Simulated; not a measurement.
# CH3SZn: search for lower mean-field states in Python

A script is to give a search for lower mean-field states; the system is CH3SZn. SMILES: C[S][Zn].

All numbers are computed with an electronic-structure code through its Python package. Level of theory: Hartree-Fock/def2-SVP.

## Step 1: The system

Bond lengths: C1–S2 1.753 Å, S2–Zn3 1.899 Å, C1–H4 1.077 Å, C1–H5 1.118 Å, C1–H6 1.157 Å. Angles: C1–S2–Zn3 149.0°, S2–C1–H4 111.7°, S2–C1–H5 113.8°, S2–C1–H6 112.1°, H4–C1–H5 105.1°, H4–C1–H6 106.3°, H5–C1–H6 107.3°.

The script holds or builds the structure itself.

## Step 2: The code

The input, states_ch3szn.py:

```python
"""Restricted and unrestricted solutions of CH3SZn, stretched and not."""

import dft
import numpy as np

config = {
    "basis": "def2-SVP",
    "xc": "HF",
}

geometry_ang = [
    ("C", (-0.3928, 0.3775, -0.3657)),
    ("S", (0.3649, -0.9569, 0.4814)),
    ("Zn", (1.8133, -1.6131, 1.5193)),
    ("H", (-1.3143, 0.0783, -0.8371)),
    ("H", (0.2319, 0.8011, -1.1898)),
    ("H", (-0.6609, 1.2491, 0.3458)),
]
mol = dft.Crystal.molecule()
for symbol, xyz in geometry_ang:
    mol = mol.atom(symbol, xyz)
symbols = [site.symbol for site in mol.cartesian_sites]

start = np.array([site.position_ang for site in mol.cartesian_sites])
for factor in [1.0, 1.5]:
    xyz = (start - start.mean(axis=0)) * factor
    scaled = dft.Crystal.molecule()
    for symbol, place in zip(symbols, xyz):
        scaled = scaled.atom(symbol, place.tolist())
    calculation = (
        scaled.calculation()
        .basis(gaussian=config["basis"])
        .functional(config["xc"])
        .spin("collinear", total=1)
    )
    for search in ("off", "standard"):
        try:
            summary = calculation.scf(lower_state_search=search).run(threads=1, backend="cpu").report
        except dft.DftError as error:
            print(f"x{factor} search {search}: {type(error).__name__}")
            continue
        state = summary["mean_field"]["state"]
        print(f"all distances x{factor}, search {search:8s} E = {summary['free_energy_ev']:.5f} eV  <S^2> = {abs(state['spin_squared']):.3f}  other states met: {len(summary['mean_field']['others'])}")
```

## Step 3: The calls as engine input

The package turns the script's settings into the engine's input (first run):

```yaml
crystal:
  periodic: [false, false, false]
  atoms:
    - { symbol: C, position_ang: [-0.3998166666666666, 0.38816666666666666, -0.3580166666666667] }
    - { symbol: S, position_ang: [0.3578833333333334, -0.9462333333333334, 0.4890833333333333] }
    - { symbol: Zn, position_ang: [1.8062833333333332, -1.6024333333333334, 1.5269833333333334] }
    - { symbol: H, position_ang: [-1.3213166666666667, 0.08896666666666664, -0.8294166666666667] }
    - { symbol: H, position_ang: [0.22488333333333335, 0.8117666666666666, -1.1821166666666667] }
    - { symbol: H, position_ang: [-0.6679166666666667, 1.2597666666666667, 0.3534833333333333] }
basis:
  gaussian:
    orbitals: def2-SVP
hamiltonian:
  xc: hf
magnetization:
  spin_polarized: true
  initial_magnetization: 1.0
scf:
  lower_state_search: "off"
```

## Step 4: Launch

Command:

```bash
$ python states_ch3szn.py
```

Output:

```text
all distances x1.0, search off      E = -60259.15456 eV  <S^2> = 0.756  other states met: 0
all distances x1.0, search standard E = -60259.15456 eV  <S^2> = 0.756  other states met: 0
all distances x1.5, search off      E = -60250.40841 eV  <S^2> = 2.217  other states met: 0
all distances x1.5, search standard E = -60250.76365 eV  <S^2> = 2.133  other states met: 12
```

It took 35 s on 1 thread of Arm Neoverse V1, shared host; peak memory 0.26 GiB.

## Step 5: What changed from run to run

The engine's inputs for the other runs:

Run 2, against run 1:

```diff
@@ -19 +19 @@
-  lower_state_search: "off"
+  lower_state_search: standard
```

Run 3, against run 1:

```diff
@@ -4,6 +4,6 @@
-    - { symbol: C, position_ang: [-0.3998166666666666, 0.38816666666666666, -0.3580166666666667] }
-    - { symbol: S, position_ang: [0.3578833333333334, -0.9462333333333334, 0.4890833333333333] }
-    - { symbol: Zn, position_ang: [1.8062833333333332, -1.6024333333333334, 1.5269833333333334] }
-    - { symbol: H, position_ang: [-1.3213166666666667, 0.08896666666666664, -0.8294166666666667] }
-    - { symbol: H, position_ang: [0.22488333333333335, 0.8117666666666666, -1.1821166666666667] }
-    - { symbol: H, position_ang: [-0.6679166666666667, 1.2597666666666667, 0.3534833333333333] }
+    - { symbol: C, position_ang: [-0.5997249999999998, 0.5822499999999999, -0.5370250000000001] }
+    - { symbol: S, position_ang: [0.5368250000000001, -1.4193500000000001, 0.733625] }
+    - { symbol: Zn, position_ang: [2.709425, -2.40365, 2.290475] }
+    - { symbol: H, position_ang: [-1.981975, 0.13344999999999996, -1.244125] }
+    - { symbol: H, position_ang: [0.33732500000000004, 1.21765, -1.7731750000000002] }
+    - { symbol: H, position_ang: [-1.001875, 1.88965, 0.530225] }
```

Run 4, against run 1:

```diff
@@ -4,6 +4,6 @@
-    - { symbol: C, position_ang: [-0.3998166666666666, 0.38816666666666666, -0.3580166666666667] }
-    - { symbol: S, position_ang: [0.3578833333333334, -0.9462333333333334, 0.4890833333333333] }
-    - { symbol: Zn, position_ang: [1.8062833333333332, -1.6024333333333334, 1.5269833333333334] }
-    - { symbol: H, position_ang: [-1.3213166666666667, 0.08896666666666664, -0.8294166666666667] }
-    - { symbol: H, position_ang: [0.22488333333333335, 0.8117666666666666, -1.1821166666666667] }
-    - { symbol: H, position_ang: [-0.6679166666666667, 1.2597666666666667, 0.3534833333333333] }
+    - { symbol: C, position_ang: [-0.5997249999999998, 0.5822499999999999, -0.5370250000000001] }
+    - { symbol: S, position_ang: [0.5368250000000001, -1.4193500000000001, 0.733625] }
+    - { symbol: Zn, position_ang: [2.709425, -2.40365, 2.290475] }
+    - { symbol: H, position_ang: [-1.981975, 0.13344999999999996, -1.244125] }
+    - { symbol: H, position_ang: [0.33732500000000004, 1.21765, -1.7731750000000002] }
+    - { symbol: H, position_ang: [-1.001875, 1.88965, 0.530225] }
@@ -19 +19 @@
-  lower_state_search: "off"
+  lower_state_search: standard
```

## Step 6: The engine's runs

One row for each of the 4 runs:

```
run    search  energy from run 1 (eV)  <S²>  SCF cycles  CPU time (s)
  1       off                  0.0000  0.76          16           0.9
  2  standard                  0.0000  0.76          14           1.2
  3       off                  8.7461  2.22          30           2.3
  4  standard                  8.3909  2.13         671            30
```

## Step 7: Results

| quantity | value |
| --- | --- |
| lower state found by the search | 0.355 eV lower at distances × 1.5 |
| runs compared | 4 |

**Reading.** Where bonds are stretched, a single start can end above the lowest mean-field state, which breaks spin symmetry. In CPU time, run 4 cost about 30 times as much as run 1. The count of other states can hold repeated and symmetry-equivalent ends of the search; scaling all distances is a test, and for more than two atoms no physical path. The geometry comes from a force field and isn't relaxed at this level. The run takes the species as open-shell (spin multiplicity 2), which needn't be its ground state.
